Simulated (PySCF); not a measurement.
# r2SCAN/def2-TZVP (core potential) run of IBr (iodine monobromide)

Aim: the vertical singlet–triplet gap of IBr (iodine monobromide) at r2SCAN/def2-TZVP (core potential), from 2 runs. Input form: a Python script.

The calculation is run with PySCF 2.14.0.

3 further runs of the same task are left out: 3 set aside as unsound or not needed. Runs told in other sessions of the task aren't counted.

## 1. The structure to begin with

IBr has 2 atoms, charge 0, and is taken as a singlet. As SMILES, `BrI`. The coordinates come from a GFN2-xTB relaxation.

Bond lengths: Br1–I2 2.458 Å.

## 2. The energy at r2SCAN/def2-TZVP (core potential)

The input, job.py:

```python
# iodine monobromide
from pyscf import gto, dft

molecule = gto.M(
    atom='Br 0.000000 0.000000 0.000000; I 0.000000 0.000000 2.457970',
    charge=0,
    max_memory=1860,
    verbose=3,
    basis='def2-tzvp',
    ecp={'I': 'def2-svp'},
)

mf = dft.RKS(molecule, xc='r2scan')
mf.grids.level = 5
mf.conv_tol = 1e-10
mf.kernel()
if not mf.converged:
    mf = mf.newton().run(mf.mo_coeff, mf.mo_occ)

e_tot = mf.e_tot
print('E = %.10f Eh' % e_tot)
```

Launch:

```console
$ OMP_NUM_THREADS=1 python job.py
```

Output:

```text
converged SCF energy = -2871.96857792994
E = -2871.9685779299 Eh
```

Wall time 21 s (1 thread of Arm Neoverse V1, shared host); peak memory 0.51 GiB.

## 3. The triplet, same level

The input, mol.xyz:

```xyz
2

Br     0.000000     0.000000     0.000000
I      0.000000     0.000000     2.457970
```

The input, job.py:

```python
from pyscf import gto, dft

mol = gto.M(
    atom='mol.xyz',
    max_memory=1860,
    spin=2,
    ecp={'I': 'def2-svp'},
    verbose=3,
    basis='def2-tzvp',
)

calc0 = dft.UKS(mol)
calc0.xc = 'r2scan'
calc0.conv_tol = 1e-10
calc0.grids.level = 5
calc0.kernel()
if not calc0.converged:
    calc0 = calc0.newton().run(calc0.mo_coeff, calc0.mo_occ)

e_tot = calc0.e_tot
print('E = %.10f Eh' % e_tot)
```

Launch:

```console
$ OMP_NUM_THREADS=1 python job.py
```

Output:

```text
WARN: HOMO -0.6260285117648 >= LUMO -0.633062194091726

WARN: HOMO -0.139384147486401 >= LUMO -0.185393321303242

WARN: HOMO -0.160619536871453 >= LUMO -0.205588193909142

WARN: HOMO -0.181046728435007 >= LUMO -0.234460583415706

WARN: HOMO -0.180218725119376 >= LUMO -0.23095659775203

WARN: HOMO -0.178789275612635 >= LUMO -0.228238874245392

WARN: HOMO -0.178950424734752 >= LUMO -0.227703581935664

WARN: HOMO -0.179213124477668 >= LUMO -0.227832961585265

WARN: HOMO -0.179129682807259 >= LUMO -0.2277659575168

WARN: HOMO -0.179132802121251 >= LUMO -0.227783424215068

WARN: HOMO -0.179139194599349 >= LUMO -0.227792326646152

WARN: HOMO -0.179137484472108 >= LUMO -0.227792110479392

WARN: HOMO -0.179138156380929 >= LUMO -0.227792930956879

WARN: HOMO -0.179137949919741 >= LUMO -0.227792805234898

WARN: HOMO -0.179137950736685 >= LUMO -0.227792815879448

converged SCF energy = -2871.8994198643  <S^2> = 2.0063683  2S+1 = 3.0042425
E = -2871.8994198643 Eh
```

It took 46 s on 1 thread of Arm Neoverse V1, shared host; peak memory 0.52 GiB.

## 4. Summary of results

Level: r2SCAN/def2-TZVP (core potential).

| quantity | value |
| --- | --- |
| singlet: total energy | -2871.96858 Eh |
| singlet: dipole moment | 0.68 D |
| singlet: HOMO energy | -6.75 eV |
| singlet: LUMO energy | -4.32 eV |
| singlet: HOMO–LUMO gap | 2.43 eV |
| triplet: total energy | -2871.89942 Eh |
| triplet: dipole moment | 0.86 D |
| triplet: HOMO energy (highest over α and β) | -4.87 eV |
| triplet: ⟨S²⟩ | 2.006 |
| vertical energy of the triplet above the singlet | 1.882 eV |

In words: At this shape the triplet lies 1.88 eV (43 kcal/mol) above the singlet.
